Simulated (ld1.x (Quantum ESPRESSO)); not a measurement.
# Pseudopotential generation for astatine: TM, PBE

Aim: build the potential from the settings below, then test how well it stands in for the atom: other configurations, scattering, ghost states and the plane-wave cutoff that it needs.

Method: ld1.x (Quantum ESPRESSO) 7.5, PBE, scalar-relativistic.

## Step 1: The design

The settings as typed:

```
element                 : astatine (At, Z = 85)
type                    : norm-conserving Troullier–Martins (Kleinman–Bylander form)
frozen core             : [Xe] 4f14
valence charge          : 17
reference configuration : 5d10 6s2 6p5
partial waves           : 6s (bound): rc 1.55 bohr; 6p (bound): rc 2.05 bohr; 5d (bound): rc 1.65 bohr
local potential         : the d channel
core correction         : not asked for
```

The nodes and maxima of the atom's own shells, from an earlier all-electron run, set the scale for the radii.

All-electron outer shells of the reference configuration (PBE, scalar-relativistic, ld1.x):

```
shell  level (eV)  outermost node (bohr)  outermost maximum (bohr)
   5s     -186.52                   0.43                      0.74
   5p     -116.83                   0.46                      0.82
   5d      -39.62                   0.49                      0.97
   6s      -19.37                   0.93                      1.70
   6p       -6.67                   1.07                      2.19
```

## Step 2: The generation run

File At.in:

```
 &input
   title='At', zed=85., rel=1, dft='PBE', iswitch=3,
   config='[Xe] 4f14 5d10 6s2 6p5',
   nld=3, rlderiv=2.25, eminld=-5.0, emaxld=5.0, deld=0.02
 /
 &inputp
   pseudotype=2, tm=.true., lloc=2,
   nlcc=.false.,
   file_pseudopw='At.UPF', file_wfcaegen='ae.wfc', file_wfcncgen='nc.wfc', file_beta='beta', file_chi='chi'
 /
3
6S  1  0   2.00   0.00  1.55  1.55  0.0
6P  2  1   5.00   0.00  2.05  2.05  0.0
5D  3  2  10.00   0.00  1.65  1.65  0.0
 &test
   configts(1)='5d10 6s2 6p5'
 /
```

Command:

```bash
ld1.x < At.in > At.out
```

The output, At.out (without the banner and most projector matrices):

```text
     Program LD1 v.7.5
     --------------------------- All-electron run ----------------------------

     At
     scalar relativistic calculation

     atomic number is 85.00
     dft =PBE   lsd =0 sic =0 latt =0  beta=0.20 tr2=1.0E-14
     Exchange-correlation= PBE
                           (   1   4   3   4   0   0   0)
     mesh =1285 r(mesh) = 100.21809 a.u. xmin = -7.00 dx = 0.01250
     1 Ry =  13.60569312 eV, c = 137.03599908

     n l     nl                  e(Ry)          e(Ha)          e(eV)
     1 0     1S 1( 2.00)     -7051.8143     -3525.9072    -95944.8215
     2 0     2S 1( 2.00)     -1278.3993      -639.1996    -17393.5081
     2 1     2P 1( 6.00)     -1086.8586      -543.4293    -14787.4641
     3 0     3S 1( 2.00)      -311.9139      -155.9569     -4243.8047
     3 1     3P 1( 6.00)      -257.5942      -128.7971     -3504.7476
     4 0     4S 1( 2.00)       -73.4660       -36.7330      -999.5559
     4 1     4P 1( 6.00)       -55.6838       -27.8419      -757.6169
     3 2     3D 1(10.00)      -204.8386      -102.4193     -2786.9709
     5 0     5S 1( 2.00)       -13.7093        -6.8546      -186.5245
     5 1     5P 1( 6.00)        -8.5867        -4.2934      -116.8281
     4 2     4D 1(10.00)       -35.9179       -17.9590      -488.6882
     4 3     4F 1(14.00)       -14.2949        -7.1475      -194.4923
     5 2     5D 1(10.00)        -2.9123        -1.4561       -39.6237
     6 0     6S 1( 2.00)        -1.4240        -0.7120       -19.3740
     6 1     6P 1( 5.00)        -0.4900        -0.2450        -6.6669

     final scf error:  7.9E-16 reached in  26 iterations

     Etot =  -45735.860677 Ry,  -22867.930338 Ha, -622268.085086 eV

     Ekin =   52288.473810 Ry,   26144.236905 Ha,  711420.928534 eV
     Encl = -114639.010833 Ry,  -57319.505417 Ha,-1559743.201324 eV
     Eh   =   17436.947746 Ry,    8718.473873 Ha,  237241.760040 eV
     Exc  =    -822.271400 Ry,    -411.135700 Ha,  -11187.572337 eV

     normalization and overlap integrals

     s(1S/1S) =  1.000000  <r> =   0.0153  <r2> =    0.0003  r(max) =   0.0093
     s(2S/2S) =  1.000000  <r> =   0.0643  <r2> =    0.0049  r(max) =   0.0541
     s(2P/2P) =  1.000000  <r> =   0.0588  <r2> =    0.0042  r(max) =   0.0454
     s(3S/3S) =  1.000000  <r> =   0.1659  <r2> =    0.0315  r(max) =   0.1526
     s(3P/3P) =  1.000000  <r> =   0.1685  <r2> =    0.0329  r(max) =   0.1545
     s(4S/4S) =  1.000000  <r> =   0.3632  <r2> =    0.1488  r(max) =   0.3438
     s(4P/4P) =  1.000000  <r> =   0.3884  <r2> =    0.1713  r(max) =   0.3614
     s(3D/3D) =  1.000000  <r> =   0.1528  <r2> =    0.0273  r(max) =   0.1265
     s(5S/5S) =  1.000000  <r> =   0.7885  <r2> =    0.6956  r(max) =   0.7370
     s(5P/5P) =  1.000000  <r> =   0.8950  <r2> =    0.9011  r(max) =   0.8248
     s(4D/4D) =  1.000000  <r> =   0.4064  <r2> =    0.1903  r(max) =   0.3706
     s(4F/4F) =  1.000000  <r> =   0.4177  <r2> =    0.2071  r(max) =   0.3270
     s(5D/5D) =  1.000000  <r> =   1.1226  <r2> =    1.4476  r(max) =   0.9703
     s(6S/6S) =  1.000000  <r> =   1.9533  <r2> =    4.3023  r(max) =   1.7029
     s(6P/6P) =  1.000000  <r> =   2.6349  <r2> =    7.9908  r(max) =   2.1866

     ------------------------ End of All-electron run ------------------------

     --------------------- Generating NC pseudopotential ---------------------

      Generating local pot.: lloc=2, matching radius rcloc =   1.6500

      Wfc   6S  rcut= 1.541  Using Troullier-Martins method

      Wfc   6P  rcut= 2.029  Using Troullier-Martins method

     ------------------- End of pseudopotential generation -------------------

     [... the all-electron block is printed once more ...]


     Computing logarithmic derivative in   2.25606
     Computing logarithmic derivative in   2.25606
     Computing the partial wave expansion
     R is outside the sphere for l=    0 j= 0.00
     R is outside the sphere for l=    1 j= 0.00
       no projector for channel:   2

     ---------------------- Testing the pseudopotential ----------------------

     At
     scalar relativistic calculation

     atomic number is 85.00   valence charge is 17.00
     dft =PBE   lsd =0 sic =0 latt =0  beta=0.20 tr2=1.0E-14
     mesh =1285 r(mesh) = 100.21809 xmin = -7.00 dx = 0.01250

     n l     nl             e AE (Ry)        e PS (Ry)    De AE-PS (Ry)
     3 2     5D   1(10.00)       -2.91229       -2.91229        0.00001
     1 0     6S   1( 2.00)       -1.42396       -1.42396        0.00000
     2 1     6P   1( 5.00)       -0.49001       -0.49001        0.00000

     eps = 4.5E-15  iter = 28

     Etot =  -45735.860677 Ry,  -22867.930338 Ha, -622268.085086 eV
     Etotps =  -190.458494 Ry,     -95.229247 Ha,   -2591.319817 eV

     Ekin =      96.727651 Ry,      48.363826 Ha,    1316.046737 eV
     Encl =    -436.665595 Ry,    -218.332798 Ha,   -5941.138085 eV
     Ehrt =     161.829282 Ry,      80.914641 Ha,    2201.799549 eV
     Ecxc =     -19.219398 Ry,      -9.609699 Ha,    -261.493225 eV
     Epseu=       6.869566 Ry,       3.434783 Ha,      93.465207 eV

     ---------------------- End of pseudopotential test ----------------------
```

Wall time 3.7 s (1 thread of Intel Xeon 6975P-C, shared host). (Generation and the later configuration tests together.)

Partial waves on a coarse radial grid (AE all-electron, PS pseudo):

| r (bohr) | 5d AE | 5d PS |
| --- | --- | --- |
| 0.103 | 0.3825 | 0.0061 |
| 0.205 | -0.2159 | 0.0459 |
| 0.308 | -0.5657 | 0.1425 |
| 0.410 | -0.3435 | 0.2972 |
| 0.513 | 0.1046 | 0.4950 |
| 0.615 | 0.5237 | 0.6998 |
| 0.718 | 0.8287 | 0.8796 |
| 0.820 | 1.0035 | 1.0039 |
| 0.923 | 1.0746 | 1.0642 |
| 1.025 | 1.0702 | 1.0631 |
| 1.128 | 1.0178 | 1.0152 |
| 1.230 | 0.9389 | 0.9385 |
| 1.332 | 0.8475 | 0.8476 |
| 1.435 | 0.7522 | 0.7523 |
| 1.538 | 0.6598 | 0.6598 |
| 1.640 | 0.5744 | 0.5744 |
| 1.743 | 0.4961 | 0.4961 |
| 1.845 | 0.4268 | 0.4268 |
| 1.948 | 0.3651 | 0.3651 |
| 2.050 | 0.3117 | 0.3117 |
| 2.153 | 0.2650 | 0.2650 |
| 2.255 | 0.2252 | 0.2252 |
| 2.358 | 0.1906 | 0.1906 |
| 2.460 | 0.1614 | 0.1614 |
| 2.562 | 0.1365 | 0.1365 |
| 2.665 | 0.1151 | 0.1151 |

## Step 3: Testing the new file in other configurations

File At.test.in:

```
 &input
   title='At', zed=85., rel=1, dft='PBE', iswitch=2,
   config='[Xe] 4f14 5d10 6s2 6p5'
 /
 &test
   file_pseudo='At.UPF', nconf=8,
   configts(1)='5d10 6s2 6p5',
   configts(2)='5d10 6s2 6p4',
   configts(3)='5d10 6s2 6p3',
   configts(4)='5d10 6s2 6p2',
   configts(5)='5d10 6s1 6p5',
   configts(6)='5d10 6s2 6p4.5',
   configts(7)='5d10 6s1 6p6',
   configts(8)='5d9 6s2 6p6'
 /
```

Command:

```bash
ld1.x < At.test.in > At.test.out
```

At.test.out, the pseudopotential blocks, each with the warnings that came before it:

```text
     ---------------------- Testing the pseudopotential ----------------------

     At
     scalar relativistic calculation

     atomic number is 85.00   valence charge is 17.00
     dft =PBE   lsd =0 sic =0 latt =0  beta=0.20 tr2=1.0E-14
     mesh =1285 r(mesh) = 100.21809 xmin = -7.00 dx = 0.01250

     n l     nl             e AE (Ry)        e PS (Ry)    De AE-PS (Ry)
     3 2     5D   1(10.00)       -2.91229       -2.91229        0.00001
     1 0     6S   1( 2.00)       -1.42396       -1.42396        0.00000
     2 1     6P   1( 5.00)       -0.49001       -0.49001        0.00000

     eps = 4.4E-15  iter = 28

     Etot =  -45735.860677 Ry,  -22867.930338 Ha, -622268.085087 eV
     Etotps =  -190.458494 Ry,     -95.229247 Ha,   -2591.319817 eV

     Ekin =      96.727651 Ry,      48.363826 Ha,    1316.046737 eV
     Encl =    -436.665595 Ry,    -218.332798 Ha,   -5941.138085 eV
     Ehrt =     161.829282 Ry,      80.914641 Ha,    2201.799549 eV
     Ecxc =     -19.219398 Ry,      -9.609699 Ha,    -261.493225 eV
     Epseu=       6.869566 Ry,       3.434783 Ha,      93.465207 eV

     ---------------------- End of pseudopotential test ----------------------

     ---------------------- Testing the pseudopotential ----------------------

     At
     [...]
     n l     nl             e AE (Ry)        e PS (Ry)    De AE-PS (Ry)
     3 2     5D   1(10.00)       -3.57084       -3.56981       -0.00102
     1 0     6S   1( 2.00)       -2.04817       -2.04848        0.00030
     2 1     6P   1( 4.00)       -1.06332       -1.06359        0.00027

     eps = 1.9E-15  iter = 24

     Etot =  -45735.090097 Ry,  -22867.545049 Ha, -622257.600817 eV
     Etotps =  -189.687397 Ry,     -94.843699 Ha,   -2580.828520 eV
     dEtot_ae =       0.770580 Ry
     dEtot_ps =       0.771096 Ry,   Delta E=      -0.000516 Ry

     [...]
     ---------------------- End of pseudopotential test ----------------------

     ---------------------- Testing the pseudopotential ----------------------

     At
     [...]
     n l     nl             e AE (Ry)        e PS (Ry)    De AE-PS (Ry)
     3 2     5D   1(10.00)       -4.31089       -4.30672       -0.00417
     1 0     6S   1( 2.00)       -2.73701       -2.73731        0.00030
     2 1     6P   1( 3.00)       -1.69580       -1.69617        0.00037

     eps = 4.1E-15  iter = 20

     Etot =  -45733.715499 Ry,  -22866.857750 Ha, -622238.898457 eV
     Etotps =  -188.311753 Ry,     -94.155876 Ha,   -2562.111921 eV
     dEtot_ae =       2.145178 Ry
     dEtot_ps =       2.146741 Ry,   Delta E=      -0.001563 Ry

     [...]
     ---------------------- End of pseudopotential test ----------------------

     ---------------------- Testing the pseudopotential ----------------------

     At
     [...]
     n l     nl             e AE (Ry)        e PS (Ry)    De AE-PS (Ry)
     3 2     5D   1(10.00)       -5.11648       -5.10613       -0.01035  !
     1 0     6S   1( 2.00)       -3.47531       -3.47474       -0.00057
     2 1     6P   1( 2.00)       -2.37418       -2.37389       -0.00028

     eps = 3.9E-15  iter = 20

     Etot =  -45731.684975 Ry,  -22865.842487 Ha, -622211.271761 eV
     Etotps =  -186.280054 Ry,     -93.140027 Ha,   -2534.469243 eV
     dEtot_ae =       4.175702 Ry
     dEtot_ps =       4.178440 Ry,   Delta E=      -0.002738 Ry

     [...]
     ---------------------- End of pseudopotential test ----------------------

     ---------------------- Testing the pseudopotential ----------------------

     At
     [...]
     n l     nl             e AE (Ry)        e PS (Ry)    De AE-PS (Ry)
     3 2     5D   1(10.00)       -3.68825       -3.69591        0.00766  !
     1 0     6S   1( 1.00)       -2.12156       -2.12351        0.00194
     2 1     6P   1( 5.00)       -1.11603       -1.11635        0.00032

     eps = 6.1E-15  iter = 25

     Etot =  -45734.094983 Ry,  -22867.047492 Ha, -622244.061601 eV
     Etotps =  -188.691320 Ry,     -94.345660 Ha,   -2567.276193 eV
     dEtot_ae =       1.765694 Ry
     dEtot_ps =       1.767174 Ry,   Delta E=      -0.001480 Ry

     [...]
     ---------------------- End of pseudopotential test ----------------------

     ---------------------- Testing the pseudopotential ----------------------

     At
     [...]
     n l     nl             e AE (Ry)        e PS (Ry)    De AE-PS (Ry)
     3 2     5D   1(10.00)       -3.22997       -3.22967       -0.00030
     1 0     6S   1( 2.00)       -1.72665       -1.72682        0.00016
     2 1     6P   1( 4.50)       -0.76812       -0.76825        0.00013

     eps = 3.6E-15  iter = 26

     Etot =  -45735.547077 Ry,  -22867.773539 Ha, -622263.818344 eV
     Etotps =  -190.144706 Ry,     -95.072353 Ha,   -2587.050516 eV
     dEtot_ae =       0.313600 Ry
     dEtot_ps =       0.313788 Ry,   Delta E=      -0.000188 Ry

     [...]
     ---------------------- End of pseudopotential test ----------------------

     ---------------------- Testing the pseudopotential ----------------------

     At
     [...]
     n l     nl             e AE (Ry)        e PS (Ry)    De AE-PS (Ry)
     3 2     5D   1(10.00)       -3.02569       -3.03413        0.00843  !
     1 0     6S   1( 1.00)       -1.49306       -1.49464        0.00158
     2 1     6P   1( 6.00)       -0.53576       -0.53589        0.00013

     eps = 5.3E-15  iter = 31

     Etot =  -45734.915100 Ry,  -22867.457550 Ha, -622255.219860 eV
     Etotps =  -189.512048 Ry,     -94.756024 Ha,   -2578.442773 eV
     dEtot_ae =       0.945577 Ry
     dEtot_ps =       0.946445 Ry,   Delta E=      -0.000868 Ry

     [...]
     ---------------------- End of pseudopotential test ----------------------

     Warning: convergence not achieved
     Warning: n=1, l=0 expected 0 nodes, found 1
     Warning: n=2, l=1 expected 0 nodes, found 1
     Warning: n=3, l=2 expected 0 nodes, found 1
     ---------------------- Testing the pseudopotential ----------------------

     At
     [...]
     n l     nl             e AE (Ry)        e PS (Ry)    De AE-PS (Ry)
     3 2     5D   1( 9.00)       -3.24909       -0.00000       -3.24909  !
     1 0     6S   1( 2.00)       -1.56272       -0.54671       -1.01601  !
     2 1     6P   1( 6.00)       -0.56167       -0.75426        0.19260  !

     eps = 1.6E-01  iter =201

     Etot =  -45733.306844 Ry,  -22866.653422 Ha, -622233.338415 eV
     Etotps =   -31.774071 Ry,     -15.887036 Ha,    -432.308259 eV
     dEtot_ae =       2.553833 Ry
     dEtot_ps =     158.684423 Ry,   Delta E=    -156.130589 Ry

     [...]
     ---------------------- End of pseudopotential test ----------------------
```

1 test gave no usable energy difference (5d9 6s2 6p6).

The tests as a table, with energies relative to 5d10 6s2 6p5.

```csv
valence configuration,charge,ΔE all-electron (eV),error AE − PS (meV)
5d10 6s2 6p4,+1,10.484,-7.0
5d10 6s2 6p3,+2,29.187,-21
5d10 6s2 6p2,+3,56.813,-37
5d10 6s1 6p5,+1,24.023,-20
5d10 6s2 6p4.5,+0.5,4.267,-2.6
5d10 6s1 6p6,0,12.865,-12
```

## Step 4: Does it scatter like the atom?

Taken from the files of the generation run. The phase is arctan(r·u′/u) with u = r·R, unwrapped, with energies in Ry. A pole is an energy at which the radial function vanishes at the test radius. The pseudo phase is shifted by a multiple of π to meet the all-electron one at the reference energy. Levels narrower than the energy grid can be missing from the poles. The last column is the largest difference on the grid between −1 and +1 Ry.

| channel | radius (bohr) | reference (Ry) | poles AE | poles PS | window around the reference with phases within 0.05 rad (Ry) | largest difference near zero (rad) |
| --- | --- | --- | --- | --- | --- | --- |
| s | 2.26 | -1.42 | 0.46 | 0.43 | below 3.3 | 0.005 |
| p | 2.26 | -0.49 | 2.82 | -2.67, 2.80 | above -2.4 | 0.003 |
| d | 2.26 | -2.91 | -2.73 | -2.73 | below 1.7 | 0.013 |

Phases (rad) along the scan:

| E (Ry) | d AE | d PS | s AE | s PS |
| --- | --- | --- | --- | --- |
| -5.00 | 1.347 | 1.347 | 1.304 | 1.304 |
| -4.48 | 1.323 | 1.323 | 1.272 | 1.272 |
| -3.96 | 1.282 | 1.282 | 1.227 | 1.227 |
| -3.44 | 1.156 | 1.155 | 1.156 | 1.155 |
| -2.92 | -1.277 | -1.278 | 1.025 | 1.024 |
| -2.40 | -1.700 | -1.700 | 0.717 | 0.715 |
| -1.88 | -1.774 | -1.774 | -0.147 | -0.149 |
| -1.36 | -1.823 | -1.823 | -1.018 | -1.018 |
| -0.84 | -1.872 | -1.873 | -1.330 | -1.331 |
| -0.32 | -1.932 | -1.934 | -1.466 | -1.467 |
| 0.20 | -2.018 | -2.021 | -1.543 | -1.545 |
| 0.72 | -2.158 | -2.166 | -1.596 | -1.600 |
| 1.24 | -2.425 | -2.446 | -1.637 | -1.644 |
| 1.76 | -2.978 | -3.029 | -1.675 | -1.685 |
| 2.28 | -3.719 | -3.770 | -1.711 | -1.728 |
| 2.80 | -4.162 | -4.191 | -1.751 | -1.779 |
| 3.32 | -4.375 | -4.394 | -1.798 | -1.849 |
| 3.84 | -4.492 | -4.505 | -1.861 | -1.964 |
| 4.36 | -4.565 | -4.577 | -1.953 | -2.202 |
| 4.88 | -4.617 | -4.627 | -2.109 | -2.868 |

## Step 5: Cutoff and ghost test in a Bessel basis

This step uses the generator's waves and projectors in a separate script. Basis: spherical Bessel functions vanishing at 20 bohr, q² up to the cutoff; potential fixed at the reference.

All-electron valence levels (Ry): 6s -1.4240, 6p -0.4900, 5d -2.9123. The lowest levels of each channel (Ry) by cutoff; the last column sums, over occupied levels, occupation times the distance from the level at 400 Ry. A positive value at high cutoff is not a bound level.

| cutoff (Ry) | s #1 | s #2 | p #1 | p #2 | d #1 | f #1 | Σ f·Δε (mRy) |
| --- | --- | --- | --- | --- | --- | --- | --- |
| 8 | -1.3444 | -0.0822 | -0.4788 | 0.0253 | -0.4428 | 0.1138 | 24909.9 |
| 18 | -5.5605 | -1.3672 | -0.4904 | 0.0252 | -1.8092 | 0.1138 | 11146.7 |
| 35 | -8.3844 | -1.4182 | -2.3605 | -0.4899 | -2.7531 | 0.1138 | 1603.5 |
| 55 | -8.5301 | -1.4211 | -2.6806 | -0.4900 | -2.9081 | 0.1138 | 47.8 |
| 70 | -8.5344 | -1.4231 | -2.6898 | -0.4900 | -2.9120 | 0.1138 | 4.2 |
| 90 | -8.5357 | -1.4233 | -2.6901 | -0.4900 | -2.9121 | 0.1138 | 3.0 |
| 110 | -8.5358 | -1.4238 | -2.6908 | -0.4900 | -2.9122 | 0.1138 | 0.9 |
| 140 | -8.5359 | -1.4238 | -2.6910 | -0.4900 | -2.9123 | 0.1138 | 0.2 |
| 400 | -8.5362 | -1.4240 | -2.6910 | -0.4900 | -2.9123 | 0.1138 | 0.0 |

The sum stays within 10 mRy from 70 Ry and within 1 mRy from 110 Ry. The sum leaves out empty levels, which can need more. Ghost test: ghost states, bound below the all-electron valence or empty levels of the same l: s at -116.1 eV, p at -36.6 eV.

## Step 6: Outcome

| quantity | value |
| --- | --- |
| cutoffs for 10 and 1 mRy, occupied levels | 70 Ry and 110 Ry |
| bound ghosts | s at -116.14 eV, p at -36.61 eV |
| largest test error (AE − PS) | -37 meV, for 5d10 6s2 6p2 (1 test unsolved) |
| largest phase difference near zero energy, channels read | 0.013 rad |

What this shows: It has a bound ghost (s, p), a state that the atom doesn't have, and that rules the file out. By total energies transferability is fair where solved: the largest error is 37 meV on 56.8 eV, for 5d10 6s2 6p2. That test lies far up in energy; among those under 40 eV, nearer to bonding, the largest error is 21 meV. Of the tests 1 gave no usable energy difference, which is a warning in itself. It counts as of middling hardness, with 70 Ry needed at the looser tolerance. Near zero energy the phases of the channels with partial waves agree within 0.013 rad. The pseudo curves have a pole with no partner nearby in the atom's: p at -2.67 Ry. All of this concerns the isolated atom, not yet a solid.
